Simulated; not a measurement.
# Hf2MgO2: a trial structure relaxed

Where does this trial cell of Hf2MgO2 go when cell and atoms are let free?

Method: DFT PBE, scalar-relativistic, plane waves, PAW.

1 further run of the same task is left out (it didn't finish).

## Step 1: Starting point

Symmetry: P6/mmm, No. 191, hexagonal system. Conventional cell: a = 3.828 Å, b = 3.828 Å, c = 7.211 Å, α = 90.00°, β = 90.00°, γ = 120.00°. Mg (site symmetry 6/mmm) is surrounded by 6 O at 2.21 Å and 2 Hf at 2.48 Å. Hf (site symmetry 6mm) has 1 Hf at 2.25 Å and 1 Mg at 2.48 Å as nearest neighbours. Around O (site symmetry -6m2) lie 3 O at 2.21 Å and 3 Mg at 2.21 Å.

Coordinates:

```cif
data_structure
_symmetry_space_group_name_H-M 'P 1'
_symmetry_Int_Tables_number 1
_cell_length_a 3.8283
_cell_length_b 3.8283
_cell_length_c 7.2110
_cell_angle_alpha 90.000
_cell_angle_beta 90.000
_cell_angle_gamma 120.000
_cell_volume 91.52
loop_
_atom_site_label
_atom_site_type_symbol
_atom_site_fract_x
_atom_site_fract_y
_atom_site_fract_z
_atom_site_occupancy
Mg1 Mg 0.00000 0.00000 0.50000 1
Hf1 Hf 0.00000 0.00000 0.15597 1
Hf2 Hf 0.00000 0.00000 0.84403 1
O1 O 0.33333 0.66667 0.50000 1
O2 O 0.66667 0.33333 0.50000 1
```

A structure generator made this guess: random cell by space group and Wyckoff sites (P6/mmm, No. 191). The dimensions are guesses.

## Step 2: A first look at the guess

Contents of input.yaml:

```yaml
crystal:
  lattice:
    - [3.82830109, 0.0, 0.0]
    - [-1.91415055, 3.315406, 0.0]
    - [0.0, 0.0, 7.21095039]
  atoms:
    - { symbol: Mg, position: [0.0, 0.0, 0.5] }
    - { symbol: Hf, position: [0.0, 0.0, 0.15596542] }
    - { symbol: Hf, position: [0.0, 0.0, 0.84403458] }
    - { symbol: O, position: [0.33333333, 0.66666667, 0.5] }
    - { symbol: O, position: [0.66666667, 0.33333333, 0.5] }
basis:
  ecutwfc: 420
kpoints:
  mp_grid: { grid: [6, 6, 4] }
hamiltonian:
  xc: pbe
scf:
  occupations: { method: gaussian, width: 0.1 }
  lower_state_search: "off"
output:
  forces: true
  stress: true
  eigenvalues: true
```

On the command line:

```bash
$ dft run input.yaml --threads 1 --pin off --max-ram 2560MiB --backend cpu --events-out ev --progress --plain --runs-dir out
```

Log, cut to the lines that bear on the results:

```text
[...]
SCF converged after 10 iterations
Free energy (F): -34491.300231 eV
[...]
E sigma→0 (E₀):  -34491.283532 eV
Entropy (-TS):   -0.033398 eV (-6.680 meV/atom)
Fermi energy:    11.537212 eV
[...]
--- Forces (eV/Å), atoms counted from 1 ---
  atom   1  Mg     0.00000000    -0.00000000     0.00000000
  atom   2  Hf     0.00000000     0.00000000     5.10382042
  atom   3  Hf     0.00000000    -0.00000000    -5.10382042
  atom   4  O     -0.00000000    -0.00000000    -0.00000000
  atom   5  O      0.00000000     0.00000000     0.00000000
[...]
--- Stress (GPa, compression-positive) ---
       -9.907101       0.000000      -0.000000
        0.000000      -9.907101       0.000000
       -0.000000       0.000000      38.962771
  P = ⅓ Tr σ = 6.3829 GPa (63.829 kbar)
--- Band table (eV; the first three rows and the last of 21) ---
[...]
```

It took 4.9 s on 1 thread of Intel Xeon Platinum 8375C at 2.90GHz (Ice Lake), shared host; peak memory 0.45 GiB.

Read-out: pressure 6.4 GPa, largest force 5.10 eV/Å, gap on this mesh none (metal). A cheap, loose relaxation comes first.

(Part 1 of 3 ends here.)
